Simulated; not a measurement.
**CCSD(T)/cc-pVDZ run of C2H7N (ethanamine)**

What is the electronic atomisation energy of C2H7N (ethanamine) at CCSD(T)/cc-pVDZ? 

Program for the calculation: unnamed code.

48 further runs of the same task are left out: 48 set aside as unsound or not needed.

**1. The structure to begin with**

C2H7N: 10 atoms, total charge 0, spin state singlet. As SMILES, `CCN`. The shape is that of a PBE0-D4/def2-TZVP optimisation. This is one conformer, not always the lowest.

Bond lengths: C1–C2 1.521 Å, C2–N3 1.454 Å, C1–H4 1.094 Å, C1–H5 1.094 Å, C1–H6 1.094 Å, C2–H7 1.095 Å, C2–H8 1.095 Å, N3–H9 1.013 Å, N3–H10 1.013 Å. Some angles: C1–C2–N3 115.8°, C1–C2–H7 109.6°, C1–C2–H8 109.6°, N3–C2–H7 107.7°, N3–C2–H8 107.7°, C2–C1–H4 111.5°, C2–C1–H5 110.9°, C2–C1–H6 110.9°, C2–N3–H9 110.3°, C2–N3–H10 110.3°.

**2. A single-point energy at CCSD(T)/cc-pVDZ**

File input.yaml:

```yaml
crystal:
  periodic: [false, false, false]
  atoms:
    - {symbol: C, position_ang: [-0.786000, 0.493000, -0.521100]}
    - {symbol: C, position_ang: [0.079100, -0.652700, -0.018000]}
    - {symbol: "N", position_ang: [1.196800, -0.274900, 0.831400]}
    - {symbol: H, position_ang: [-1.603400, 0.130900, -1.151600]}
    - {symbol: H, position_ang: [-0.194800, 1.198600, -1.112400]}
    - {symbol: H, position_ang: [-1.227000, 1.045500, 0.313900]}
    - {symbol: H, position_ang: [0.480900, -1.211500, -0.869300]}
    - {symbol: H, position_ang: [-0.539300, -1.362800, 0.540400]}
    - {symbol: H, position_ang: [0.864200, 0.221000, 1.650200]}
    - {symbol: H, position_ang: [1.812700, 0.361800, 0.339500]}
basis:
  gaussian:
    orbitals: cc-pVDZ
correlation:
  method: ccsd_t
  frozen_orbitals: {C: 1, H: 0, "N": 1}
accuracy: high
scf:
  omitted_lower_state_checks: [cluster_reference, increment]
```

Started as:

```bash
dft run input.yaml --threads 1 --pin off --max-ram 3480MiB --events-out events.jsonl --progress --plain --runs-dir runs
```

The log of the run, shortened:

```text
Warning: RAYON_NUM_THREADS=1 ignored (pool sized by the plan → 1); use --threads N
Functional definition: HF
  name "HF"
[...]
1907 factors; integrals over basis functions are off by at most 3.2e-9 eV
[...]
mean field -3653.46659027 eV, -134.2624207839 hartree, gradient 5.3e-8 eV, S^2 0.000000; 0 other end points of the search recorded, 0 dependent functions left out
3 core orbitals not correlated: weight in the atoms' cores, before any rotation towards them, 1.000 or more for the frozen orbitals, at most 0.000 for the correlated occupied ones
reference -3653.46659027 eV, -134.2624207839 hartree; 10, 10 occupied and 64, 64 virtual orbitals, 1907 factors
second order -12.74628764 eV of doubles, -0.00000000 eV of singles
cycle   1  -13.53672133 eV  change   -7.9e-1 eV  update   6.6e-2
[...]
cycle  20  -13.92415842 eV  change    1.6e-9 eV  update   1.8e-9
perturbative correction -0.36291803 eV, -0.0133369915 hartree
Total energy: -3667.75366672 eV, -134.7874611592 hartree
Checks for a lower state left out: cluster_reference, increment
```

Run time: 12 s. Hardware: 1 thread of Arm Neoverse V1, shared host; peak memory 0.42 GiB.

**3. The C atom at the same level**

File in.yaml:

```yaml
basis:
  gaussian:
    orbitals: cc-pVDZ
crystal:
  periodic: [false, false, false]
  atoms:
    - {symbol: C, position_ang: [0.000000, 0.000000, 0.000000]}
magnetization:
  spin_polarized: true
  initial_magnetization: 2
correlation:
  method: ccsd_t
  frozen_orbitals: {C: 1}
accuracy: high
scf:
  omitted_lower_state_checks: [cluster_reference, increment]
```

Run the same way, it converges to -37.76038 Eh (log not shown).

**4. The H atom: the energy at UHF/cc-pVDZ**

File input.yaml:

```yaml
crystal:
  periodic: [false, false, false]
  atoms:
    - {symbol: H, position_ang: [0.000000, 0.000000, 0.000000]}
basis:
  gaussian: {orbitals: cc-pVDZ}
magnetization: {spin_polarized: true, initial_magnetization: 1}
hamiltonian: {xc: hf}
accuracy: high
```

Run the same way, it converges to -0.49928 Eh (log not shown).

**5. The N atom, same level**

File molecule.yaml:

```yaml
crystal:
  periodic: [false, false, false]
  atoms:
    - symbol: N
      position_ang: [0.000000, 0.000000, 0.000000]
basis:
  gaussian: {orbitals: cc-pVDZ}
magnetization: {spin_polarized: true, initial_magnetization: 3}
correlation: {method: ccsd_t, frozen_orbitals: {"N": 1}}
accuracy: high
scf: {omitted_lower_state_checks: [cluster_reference, increment]}
```

Run the same way, it converges to -54.47850 Eh (log not shown).

**6. Results**

Level: CCSD(T)/cc-pVDZ, 3 core orbitals frozen.

| quantity | value |
| --- | --- |
| molecule: total energy | -134.78746 Eh |
| molecule: correlation energy (3 core orbitals frozen) | -525.0 mEh |
| molecule: (T) correction | -13.34 mEh |
| molecule: T1 diagnostic | 0.007 |
| C atom: total energy | -37.76038 Eh |
| C atom: correlation energy (1 core orbital frozen) | -73.8 mEh |
| C atom: (T) correction | -0.93 mEh |
| C atom: ⟨S²⟩ of the reference determinant | 2.006 |
| C atom: T1 diagnostic | 0.007 |
| H atom: total energy | -0.49928 Eh |
| H atom: ⟨S²⟩ | 0.750 |
| N atom: total energy | -54.47850 Eh |
| N atom: correlation energy (1 core orbital frozen) | -87.4 mEh |
| N atom: (T) correction | -0.63 mEh |
| N atom: ⟨S²⟩ of the reference determinant | 3.754 |
| N atom: T1 diagnostic | 0.004 |
| electronic atomisation energy | 35.191 eV |

In words: Taking the molecule apart into free atoms costs 35.19 eV (812 kcal/mol), before zero-point energy and without spin-orbit coupling. The triples (molecule) make up 2.5 % of the correlation energy. The triples (C atom) make up 1.3 % of the correlation energy. The triples (N atom) make up 0.7 % of the correlation energy.
